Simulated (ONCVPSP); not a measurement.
# An ONCV potential for Zn, from input to tests

Do these settings give a usable potential? It is generated, then checked for transferability, scattering, ghosts and hardness.

Program: ONCVPSP 4.0.1.1 (patched build). Reference atom: PBE, scalar-relativistic, spherical and spin-unpolarised. All values are calculated.

### 1 Settings

The settings as typed:

```json
{"element": "zinc (Zn, Z = 30)", "type": "optimised norm-conserving Vanderbilt (ONCV)", "frozen core": "[Ne]", "valence charge": "20", "reference configuration": "3s2 3p6 3d10 4s2", "partial waves": "3s+4s: rc 1.05 bohr, ncon 5, nbas 8, qcut 12.6 1/bohr, 2 projectors; 3p: rc 1.10 bohr, ncon 4, nbas 7, qcut 11.1 1/bohr, 2 projectors, debl 0.7 Ha; 3d: rc 0.70 bohr, ncon 4, nbas 8, qcut 15 1/bohr, 3 projectors, debl 1 Ha", "local potential": "polynomial inside 0.65 bohr (lpopt 4, dvloc0 0 Ha)", "core correction": "polynomial model core, fcfact 0.25"}
```

An earlier all-electron run gives the scale for the radii.

All-electron outer shells of the reference configuration (PBE, scalar-relativistic, ld1.x):

| shell | level (eV) | outermost node (bohr) | outermost maximum (bohr) |
| --- | --- | --- | --- |
| 2p | -1004.03 | – | 0.15 |
| 3s | -129.23 | 0.28 | 0.59 |
| 3p | -83.40 | 0.25 | 0.59 |
| 3d | -10.14 | – | 0.57 |
| 4s | -5.98 | 0.85 | 2.09 |
| 4p | -1.12 | 0.92 | 3.08 |

### 2 Generation

The input, Zn.dat:

```
# ATOM AND REFERENCE CONFIGURATION
# atsym  z   nc   nv     iexc    psfile
  Zn 30.00    3    4        4      upf
#
#   n    l    f
    1    0    2.00
    2    0    2.00
    2    1    6.00
    3    0    2.00
    3    1    6.00
    3    2   10.00
    4    0    2.00
#
# PSEUDOPOTENTIAL AND OPTIMIZATION
# lmax
    2
#
#   l,   rc,      ep,       ncon, nbas, qcut
    0    1.05    0.00    5    8   12.60
    1    1.10    0.00    4    7   11.10
    2    0.70    0.00    4    8   15.00
#
# LOCAL POTENTIAL
# lloc, lpopt,  rc(5),   dvloc0
    4    4    0.65    0.00
#
# VANDERBILT-KLEINMAN-BYLANDER PROJECTORs
# l, nproj, debl
    0    2    0.30
    1    2    0.70
    2    3    1.00
#
# MODEL CORE CHARGE
# icmod, fcfact, rcfact
    1    0.25    0.00
#
# LOG DERIVATIVE ANALYSIS
# epsh1, epsh2, depsh
   -6.00    5.00    0.04
#
# OUTPUT GRID
# rlmax, drl
    6.00    0.01
#
# TEST CONFIGURATIONS
# ncnf
    4
# nvcnf
#   n    l    f
    4
    3    0    2.00
    3    1    6.00
    3    2   10.00
    4    0    1.00
#
    4
    3    0    2.00
    3    1    6.00
    3    2   10.00
    4    0    0.00
#
    4
    3    0    2.00
    3    1    6.00
    3    2    9.00
    4    0    0.00
#
    5
    3    0    2.00
    3    1    6.00
    3    2   10.00
    4    0    0.00
    4    1    2.00
#
```

On the command line:

```console
$ oncvpsp.x < Zn.dat > Zn.out
```

The output, Zn.out (without the consistency checks and plot data):

```text
ONCVPSP  (Optimized Norm-Conservinng Vanderbilt PSeudopotential)
scalar-relativistic version 4.0.1.1, modified

#   n    l    f        energy (Ha)
    1    0    2.00    -3.5006446E+02
    2    0    2.00    -4.2567923E+01
    2    1    6.00    -3.6897366E+01
    3    0    2.00    -4.7492011E+00
    3    1    6.00    -3.0649849E+00
    3    2   10.00    -3.7265387E-01
    4    0    2.00    -2.1971926E-01

Reference configufation results
  iterations    29
  all-electron total energy (Ha)   -1.79601874D+03

Begin loop to  construct optimized pseudo wave functions
and semi-local pseudopoentials for all angular momenta

Calculating optimized projector #   1

 for l=   0

    Fraction of norm inside rc  0.915307
    Optimizing pswf for qcut=  12.60 a_B^-1,  ecut=  79.33 Ha
    Residual kinetic energy error=  2.47D-05 Ha

    Energy error per electron        Cutoff
         Ha          eV             Ha
         0.01000     0.27211       50.41
         0.00100     0.02721       63.01
         0.00010     0.00272       73.15
         0.00001     0.00027      128.55

Calculating optimized projector #   2

 for l=   0

    Fraction of norm inside rc  0.029011
    Optimizing pswf for qcut=  12.60 a_B^-1,  ecut=  79.33 Ha
    Residual kinetic energy error=  4.79D-06 Ha

    Energy error per electron        Cutoff
         Ha          eV             Ha
         0.01000     0.27211       33.70
         0.00100     0.02721       52.20
         0.00010     0.00272       65.68
         0.00001     0.00027       76.07

WARNING wellstate: negative energy specified for n= 4 l=  1
WARNING scattering state with energy  0.25000000
WARNING will be used for the first projector

   Wellstate for l =  1  n =  4
     eigenvalue =   0.2500
     asymptotic potential =   0.7500
     half-point radius =  3.0736

Calculating optimized projector #   1

 for l=   1

    Fraction of norm inside rc  0.901571
    Optimizing pswf for qcut=  11.10 a_B^-1,  ecut=  61.59 Ha
    Residual kinetic energy error=  1.42D-05 Ha

    Energy error per electron        Cutoff
         Ha          eV             Ha
         0.01000     0.27211       38.75
         0.00100     0.02721       47.94
         0.00010     0.00272       55.46
         0.00001     0.00027       65.63

Calculating optimized projector #   2

 for l=   1

    Fraction of norm inside rc  0.040046
    Optimizing pswf for qcut=  11.10 a_B^-1,  ecut=  61.59 Ha
    Residual kinetic energy error=  2.06D-06 Ha

    Energy error per electron        Cutoff
         Ha          eV             Ha
         0.01000     0.27211       28.79
         0.00100     0.02721       40.19
         0.00010     0.00272       49.57
         0.00001     0.00027       56.93

   Wellstate for l =  2  n =  4
     eigenvalue =   0.6273
     asymptotic potential =   1.1273
     half-point radius =  4.1189

   Wellstate for l =  2  n =  5
     eigenvalue =   1.6273
     asymptotic potential =   2.1273
     half-point radius =  3.9981

Calculating optimized projector #   1

 for l=   2

    Fraction of norm inside rc  0.428172
    Optimizing pswf for qcut=  14.98 a_B^-1,  ecut= 112.20 Ha
    Residual kinetic energy error=  9.45D-03 Ha

    Energy error per electron        Cutoff
         Ha          eV             Ha
         0.01000     0.27211      111.43
         0.00100     0.02721      412.60
         0.00010     0.00272      497.29
         0.00001     0.00027      677.65

Calculating optimized projector #   2

 for l=   2

    Fraction of norm inside rc  0.042554
    Optimizing pswf for qcut=  14.98 a_B^-1,  ecut= 112.20 Ha
    Residual kinetic energy error=  1.09D-03 Ha

    Energy error per electron        Cutoff
         Ha          eV             Ha
         0.01000     0.27211       87.15
         0.00100     0.02721      113.69
         0.00010     0.00272      276.74
         0.00001     0.00027      616.48

Calculating optimized projector #   3

 for l=   2

    Fraction of norm inside rc  0.038015
    Optimizing pswf for qcut=  14.98 a_B^-1,  ecut= 112.20 Ha
    Residual kinetic energy error=  1.43D-03 Ha

    Energy error per electron        Cutoff
         Ha          eV             Ha
         0.01000     0.27211       89.73
         0.00100     0.02721      116.54
         0.00010     0.00272      516.68
         0.00001     0.00027      634.78

Construct Vanderbilt / Kleinmman-Bylander projectors

B matrix Hermiticity error, ll=   0
   1   2    5.6303E-04

  Orthonormal projector coefficients  2.4739E+01  3.8833E+00

B matrix Hermiticity error, ll=   1
   1   2    4.3011E-04

  Orthonormal projector coefficients  6.9346E+00  1.5597E+00

B matrix Hermiticity error, ll=   2
   1   2    1.1098E-04
   1   3   -2.2136E-04
   2   3    3.6983E-05

  Orthonormal projector coefficients -4.2463E+02 -2.7469E+01 -1.0492E+01

Model core correction analysis
  based on d2Exc/dn_idn_j

d2excae - all-electron derivatives

   -4.377870D-02   -4.038075D-02   -2.875939D-02   -1.220259D-03
   -4.047499D-02   -3.859074D-02   -2.776353D-02   -1.087872D-03
   -2.913948D-02   -2.808950D-02   -2.336049D-02   -7.616050D-04
   -1.443846D-03   -1.343622D-03   -1.019782D-03   -6.377345D-05

d2excps - pseudofunction derivatives with no core correction

   -4.352360D-02   -4.120728D-02   -3.209592D-02   -1.248223D-03
   -4.130128D-02   -3.919345D-02   -3.083188D-02   -1.144227D-03
   -3.247577D-02   -3.115769D-02   -2.542149D-02   -9.311759D-04
   -1.471712D-03   -1.399933D-03   -1.189334D-03   -6.656596D-05

rms 2nd derivative error    1.717541E-03

Polynomial model core charge

d2excps - pseudofunction derivatives with core correction

   -4.131105D-02   -3.937431D-02   -3.076730D-02   -1.098231D-03
   -3.946843D-02   -3.777602D-02   -2.973528D-02   -1.019423D-03
   -3.114713D-02   -3.006108D-02   -2.450445D-02   -8.421948D-04
   -1.321749D-03   -1.275116D-03   -1.100340D-03   -5.690286D-05

rms 2nd derivative error    1.274197E-03

Pseudoatom total energy -226.746274

Diagnostic tests using Vanderbilt-Kleinman-Bylander pseudopotentials
  1 or more projectors used as specified by nproj input data

   l    rcore       rmatch      e in        delta e   norm test  slope test

   0   1.0541857   1.0861931  -4.7492011   0.0000109   1.0002520   1.0002463
   0   1.0541857   1.0861931  -0.2197193   0.0000106   1.0000812   1.0000649

   1   1.1058621   1.1394384  -3.0649849   0.0000146   1.0002139   1.0002315
   1   1.1058621   1.1394384   0.2500000   0.0000864   1.0004265   1.0004265

   2   0.7018664   0.7231765  -0.3726539   0.0000712   1.0001983   1.0001808
   2   0.7018664   0.7231765   0.6273461   0.0000343   1.0004338   1.0004338
   2   0.7018664   0.7231765   1.6273461   0.0000088   1.0004871   1.0004871

 Testing for bound ghosts
   n   l    E NL Schr. Eq   E Basis Diag.   E Cutoff

   1   0       -4.749190       -4.749180    237.27
   2   0       -0.219709        0.077614    237.27

   2   1       -3.064970       -3.064929    182.77

       2                       -1.927368    897.98  WARNING - GHOST(-)
   3   2       -0.372583       -0.281337    897.98

 Testing for highly-localized positive-energy ghosts
       l    <radius>/rc     E Basis Diag.   E Cutoff

Test configuration 0

   n   l     f        eae           eps        diff
   1   0  2.0000 -350.06445616
   2   0  2.0000  -42.56792348
   2   1  6.0000  -36.89736575
   3   0  2.0000   -4.74920109   -4.74919020    1.09D-05
   3   1  6.0000   -3.06498485   -3.06497025    1.46D-05
   3   2 10.0000   -0.37265387   -0.37258267    7.12D-05
   4   0  2.0000   -0.21971926   -0.21970868    1.06D-05

    Total energies and differences
      AE_ref= -1.79601874D+03  AE_tst= -1.79601874D+03  dif=  0.00D+00
      PS_ref= -2.26746274D+02  PS_tst= -2.26746274D+02  dif=  2.39D-12
      PSP excitation error= -2.39D-12

Test configuration 1

   n   l     f        eae           eps        diff
   1   0  2.0000 -350.42135238
   2   0  2.0000  -42.91734076
   2   1  6.0000  -37.24740084
   3   0  2.0000   -5.10449800   -5.10427509    2.23D-04
   3   1  6.0000   -3.42081080   -3.42058942    2.21D-04
   3   2 10.0000   -0.72618666   -0.72615343    3.32D-05
   4   0  1.0000   -0.51441851   -0.51437709    4.14D-05

    Total energies and differences
      AE_ref= -1.79601874D+03  AE_tst= -1.79565534D+03  dif=  3.63D-01
      PS_ref= -2.26746274D+02  PS_tst= -2.26382858D+02  dif=  3.63D-01
      PSP excitation error= -1.47D-05

Test configuration 2

   n   l     f        eae           eps        diff
   1   0  2.0000 -350.83756540
   2   0  2.0000  -43.32207430
   2   1  6.0000  -37.65307431
   3   0  2.0000   -5.51656336   -5.51605019    5.13D-04
   3   1  6.0000   -3.83325218   -3.83273596    5.16D-04
   3   2 10.0000   -1.13393886   -1.13396899   -3.01D-05

    Total energies and differences
      AE_ref= -1.79601874D+03  AE_tst= -1.79497759D+03  dif=  1.04D+00
      PS_ref= -2.26746274D+02  PS_tst= -2.25705106D+02  dif=  1.04D+00
      PSP excitation error= -1.47D-05

Test configuration 3

   n   l     f        eae           eps        diff
   1   0  2.0000 -351.62881192
   2   0  2.0000  -44.13272502
   2   1  6.0000  -38.46184034
   3   0  2.0000   -6.28704514   -6.28747813   -4.33D-04
   3   1  6.0000   -4.59603184   -4.59628102   -2.49D-04
   3   2  9.0000   -1.86385530   -1.86377962    7.57D-05

    Total energies and differences
      AE_ref= -1.79601874D+03  AE_tst= -1.79348800D+03  dif=  2.53D+00
      PS_ref= -2.26746274D+02  PS_tst= -2.24215386D+02  dif=  2.53D+00
      PSP excitation error= -1.47D-04

Test configuration 4

   n   l     f        eae           eps        diff
   1   0  2.0000 -350.21604895
   2   0  2.0000  -42.71095893
   2   1  6.0000  -37.04090446
   3   0  2.0000   -4.90057080   -4.90036126    2.10D-04
   3   1  6.0000   -3.21675514   -3.21655565    1.99D-04
   3   2 10.0000   -0.52061130   -0.52060921    2.10D-06
   4   1  2.0000   -0.10519490   -0.10518683    8.07D-06

    Total energies and differences
      AE_ref= -1.79601874D+03  AE_tst= -1.79563073D+03  dif=  3.88D-01
      PS_ref= -2.26746274D+02  PS_tst= -2.26358245D+02  dif=  3.88D-01
      PSP excitation error= -1.23D-05
```

Run time: 7.8 s. Hardware: 1 thread of Neoverse-N1, shared host.

The projector energies used in the p channel were -3.065, 0.250 Ha; the program set a typed value aside.

All-electron and pseudo partial waves u(r) = r·R(r), from the program's wave files:

```
r (bohr)    3s AE   3s PS   3d AE   3d PS
   0.055   0.1439  0.0974  0.0307  0.0060
   0.110  -0.5406  0.2058  0.1500  0.0502
   0.165  -0.7164  0.3326  0.3255  0.1669
   0.220  -0.4585  0.4799  0.5116  0.3515
   0.275  -0.0151  0.6434  0.6788  0.5626
   0.330   0.4397  0.8128  0.8141  0.7675
   0.385   0.8186  0.9747  0.9144  0.9449
   0.440   1.0919  1.1151  0.9818  1.0601
   0.495   1.2603  1.2215  1.0203  1.0922
   0.550   1.3401  1.2861  1.0352  1.0704
   0.605   1.3518  1.3066  1.0322  1.0399
   0.660   1.3146  1.2855  1.0158  1.0159
   0.715   1.2450  1.2300  0.9899  0.9898
   0.770   1.1559  1.1499  0.9577  0.9575
   0.825   1.0570  1.0551  0.9215  0.9213
   0.880   0.9551  0.9546  0.8829  0.8827
   0.935   0.8549  0.8546  0.8432  0.8431
   0.990   0.7593  0.7591  0.8035  0.8033
   1.045   0.6701  0.6699  0.7642  0.7640
   1.100   0.5883  0.5882  0.7258  0.7257
   1.155   0.5143  0.5142  0.6887  0.6886
   1.210   0.4479  0.4478  0.6529  0.6528
   1.265   0.3889  0.3888  0.6188  0.6187
   1.320   0.3367  0.3366  0.5862  0.5861
   1.375   0.2909  0.2908  0.5551  0.5551
   1.430   0.2507  0.2507  0.5257  0.5256
```

Densities times 4π (e/bohr³); a dash where the program caps the true core:

```
r (bohr)  pseudo valence  true core  model core
   0.055           8.642          –         645
   0.165           33.13          –       512.8
   0.275           82.79      262.7       212.2
   0.385           110.7      36.85       36.85
   0.495           95.91      4.691       4.691
   0.605           65.12     0.5772      0.5772
   0.715            41.9    0.07019     0.07019
   0.825            25.5   0.008566    0.008566
   0.935           15.21   0.001048    0.001048
   1.045           9.158  0.0001301   0.0001301
   1.155           5.653  1.629e-05   1.629e-05
   1.265           3.611  2.058e-06   2.058e-06
   1.375           2.399  2.294e-07   2.294e-07
```

### 3 The configuration tests of the same run

Excitation and ionisation energies from 3s2 3p6 3d10 4s2, with the error of the potential.

```csv
valence configuration,charge,ΔE all-electron (eV),error AE − PS (meV)
3s2 3p6 3d10 4s1,+1,9.889,-0.4
3s2 3p6 3d10 4s0,+2,28.331,-0.4
3s2 3p6 3d9 4s0,+3,68.865,-4.0
3s2 3p6 3d10 4s0 4p2,0,10.558,-0.3
```

### 4 Scattering by logarithmic derivatives

Taken from the files of the generation run. The phase is arctan(r·R′/R) of the radial function R, unwrapped, with energies in Ha. A pole is an energy at which the radial function vanishes at the test radius. The pseudo phase is shifted by a multiple of π to meet the all-electron one at the reference energy. Levels narrower than the energy grid can be missing from the poles. The last column is the largest difference on the grid between −0.5 and +0.5 Ha.

| channel | radius (bohr) | reference (Ha) | poles AE | poles PS | window around the reference with phases within 0.05 rad (Ha) | largest difference near zero (rad) |
| --- | --- | --- | --- | --- | --- | --- |
| s | 1.07 | -0.22 | -3.46 | -3.46 | the whole range | 0.000 |
| p | 1.12 | -3.06 | -1.94 | -1.94 | the whole range | 0.000 |
| d | 0.71 | -0.37 | none | -2.27 | above -2.2 | 0.000 |

Phases (rad) along the scan:

```
E (Ha)    s AE    s PS    d AE    d PS
 -5.96  -0.322  -0.322   0.691   3.832
 -5.40  -0.937  -0.937   0.594   3.735
 -4.84  -1.259  -1.259   0.474   3.616
 -4.28  -1.429  -1.429   0.329   3.471
 -3.72  -1.534  -1.534   0.156   3.297
 -3.16  -1.607  -1.607  -0.042   3.099
 -2.60  -1.664  -1.664  -0.254   2.888
 -2.04  -1.713  -1.713  -0.461  -0.461
 -1.48  -1.757  -1.757  -0.650  -0.649
 -0.92  -1.802  -1.802  -0.811  -0.811
 -0.36  -1.848  -1.848  -0.945  -0.945
  0.20  -1.899  -1.899  -1.055  -1.055
  0.76  -1.959  -1.959  -1.145  -1.145
  1.32  -2.031  -2.031  -1.220  -1.220
  1.88  -2.125  -2.125  -1.283  -1.283
  2.44  -2.249  -2.250  -1.336  -1.336
  3.00  -2.424  -2.424  -1.382  -1.382
  3.56  -2.669  -2.670  -1.422  -1.422
  4.12  -2.995  -2.997  -1.458  -1.458
  4.68  -3.362  -3.363  -1.490  -1.490
```

### 5 Plane-wave cutoff and ghosts

From the same output: the cutoffs (Ha) at which the residual kinetic energy of the hardest occupied pseudo-wave falls to 1 and 0.1 mHa per electron are 413 Ha and 497 Ha.

The program's own ghost test: GHOST(-) flagged for d at -52.4 eV; no localised positive-energy state flagged.

Cutoff (Ha) at which the first wave of each channel reaches a given error (Ha per electron):

```
  error      s     p      d
1.0e-02   50.4  38.8  111.4
3.2e-03   57.4  43.5  189.0
1.0e-03   63.0  47.9  412.6
3.2e-04   68.3  51.9  464.0
1.0e-04   73.2  55.5  497.3
3.2e-05   77.9  58.9  597.5
1.0e-05  128.5  65.6  677.7
```

### 6 Outcome

| quantity | value |
| --- | --- |
| cutoffs for 1 and 0.1 mHa per electron, occupied waves | 413 Ha and 497 Ha |
| bound ghosts | d at -52.45 eV |
| GHOST(+) flags | none at low energy |
| largest test error (AE − PS) | -4.0 meV, for 3s2 3p6 3d9 4s0 |
| largest phase difference near zero energy, channels read | 0.000 rad |
| rms error of d²Exc/dn², without and with the model core | 1.72 and 1.27 mHa |
| projector energies reset by the program | p: -3.065, 0.250 Ha |

In words: It has a bound ghost (d), a state that the atom doesn't have, and that rules the file out. The worst unpolarised test, 3s2 3p6 3d9 4s0, is off by 4.0 meV on 68.9 eV; by total energies transferability rates as very good. Atomic tests can pass in spite of a ghost, since they solve only for the levels asked. By its cutoff, 413 Ha for the looser tolerance, it is very hard. At the looser tolerance the 3d wave is the slowest; 3s needs 63 Ha. Near zero energy the phases of the channels with partial waves agree within 0.001 rad. The pseudo curves have a pole with no partner nearby in the atom's: d at -2.27 Ha.
